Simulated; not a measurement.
# YNb4N: what a guessed cell relaxes into

Aim: relax a trial structure of YNb4N and see where it ends.

Method: DFT PBE, scalar-relativistic, plane waves, PAW.

3 further runs of the same task are left out: 1 that didn't finish, 2 set aside as unsound or not needed.

## (1) The starting structure

Symmetry: F-43m, No. 216, cubic system. The conventional cell has a = 7.641 Å, b = 7.641 Å, c = 7.641 Å, α = 90.00°, β = 90.00°, γ = 90.00°. Around Y (site symmetry -43m) lie 12 Nb at 3.12 Å and 4 N at 3.31 Å. Nb (site symmetry 3m) has 3 Nb at 2.03 Å as nearest neighbours. Around N (site symmetry -43m) lie 12 Nb at 3.27 Å and 4 Y at 3.31 Å.

Structure file:

```cif
data_structure
_symmetry_space_group_name_H-M 'F-43m'
_symmetry_Int_Tables_number 216
_cell_length_a 7.6412
_cell_length_b 7.6412
_cell_length_c 7.6412
_cell_angle_alpha 90.000
_cell_angle_beta 90.000
_cell_angle_gamma 90.000
_cell_volume 446.15
loop_
_atom_site_label
_atom_site_type_symbol
_atom_site_symmetry_multiplicity
_atom_site_Wyckoff_symbol
_atom_site_fract_x
_atom_site_fract_y
_atom_site_fract_z
_atom_site_occupancy
Y1 Y 4 c 0.25000 0.25000 0.25000 1
Nb1 Nb 16 e 0.09376 0.40624 0.59376 1
N1 N 4 b 0.50000 0.00000 0.00000 1
```

A structure generator made this guess: random cell by space group and Wyckoff sites (F-43m, No. 216). The dimensions are guesses.

## (2) A first look at the guess

input.yaml

```yaml
crystal:
  lattice:
    - [0.0, 3.82057762, 3.82057762]
    - [3.82057762, 0.0, 3.82057762]
    - [3.82057762, 3.82057762, 0.0]
  atoms:
    - { symbol: "Y", position: [0.75, 0.75, 0.75] }
    - { symbol: Nb, position: [0.09375884, 0.09375884, 0.09375884] }
    - { symbol: Nb, position: [0.09375884, 0.09375884, 0.71872349] }
    - { symbol: Nb, position: [0.09375884, 0.71872349, 0.09375884] }
    - { symbol: Nb, position: [0.71872349, 0.09375884, 0.09375884] }
    - { symbol: "N", position: [0.5, 0.5, 0.5] }
basis:
  ecutwfc: 420
kpoints:
  mp_grid: { grid: [4, 4, 4] }
hamiltonian:
  xc: pbe
scf:
  occupations: { method: gaussian, width: 0.1 }
  lower_state_search: "off"
output:
  forces: true
  stress: true
  eigenvalues: true
```

Started as:

```bash
$ dft run input.yaml --threads 1 --pin off --max-ram 2560MiB --backend cpu --events-out ev --progress --plain --runs-dir out
```

The log of the run, shortened:

```text
Warning: RAYON_NUM_THREADS=1 ignored (pool sized by the plan → 1); use --threads N
[...]
Pseudopotentials: kind: paw
Pseudopotential: Y, paw, valence charge 11, recommended cutoff 420 eV (normal), Y.paw
Pseudopotential: Nb, paw, valence charge 13, recommended cutoff 420 eV (normal), Nb.paw
Pseudopotential: N, paw, valence charge 5, recommended cutoff 420 eV (normal), N.paw
Functional definition: PBE
[...]
Crystal: 6 atoms, lattice volume = 111.537 Å³
Basis set: ecut = 420 eV, 2133 PW (Γ), exchange–correlation on 80×80×80 points (8 copies of the dense FFT grid, shifted against one another)
Bands: 41, of which v1, the nominal top of the filled ones, is band 34 counted from 1 (33 counted from 0)
Symmetry: 24 space group operations
[...]
SCF converged after 8 iterations
Free energy (F): -22419.192464 eV
[...]
E sigma→0 (E₀):  -22419.186237 eV
Entropy (-TS):   -0.012455 eV (-2.076 meV/atom)
Fermi energy:    14.767176 eV
[...]
--- Forces (eV/Å), atoms counted from 1 ---
  atom   1  Y      0.00000000    -0.00000000     0.00000000
  atom   2  Nb    16.55680738    16.55680738    16.55680738
  atom   3  Nb   -16.55680738   -16.55680738    16.55680738
  atom   4  Nb   -16.55680738    16.55680738   -16.55680738
  atom   5  Nb    16.55680738   -16.55680738   -16.55680738
  atom   6  N     -0.00000000    -0.00000000     0.00000000
[...]
--- Stress (GPa, compression-positive) ---
       69.362881       0.000000       0.000000
        0.000000      69.362881      -0.000000
        0.000000      -0.000000      69.362881
  P = ⅓ Tr σ = 69.3629 GPa (693.629 kbar)
--- Band table (eV; the first three rows and the last of 8) ---
[...]
```

Wall time 4 s (1 thread of Arm Neoverse V1, shared host); peak memory 0.34 GiB.

Read-out: pressure 69.4 GPa, largest force 28.68 eV/Å, gap on this mesh none (metal). A guess like this is first relaxed loosely on the coarse mesh.

[end of part 1 of 3]
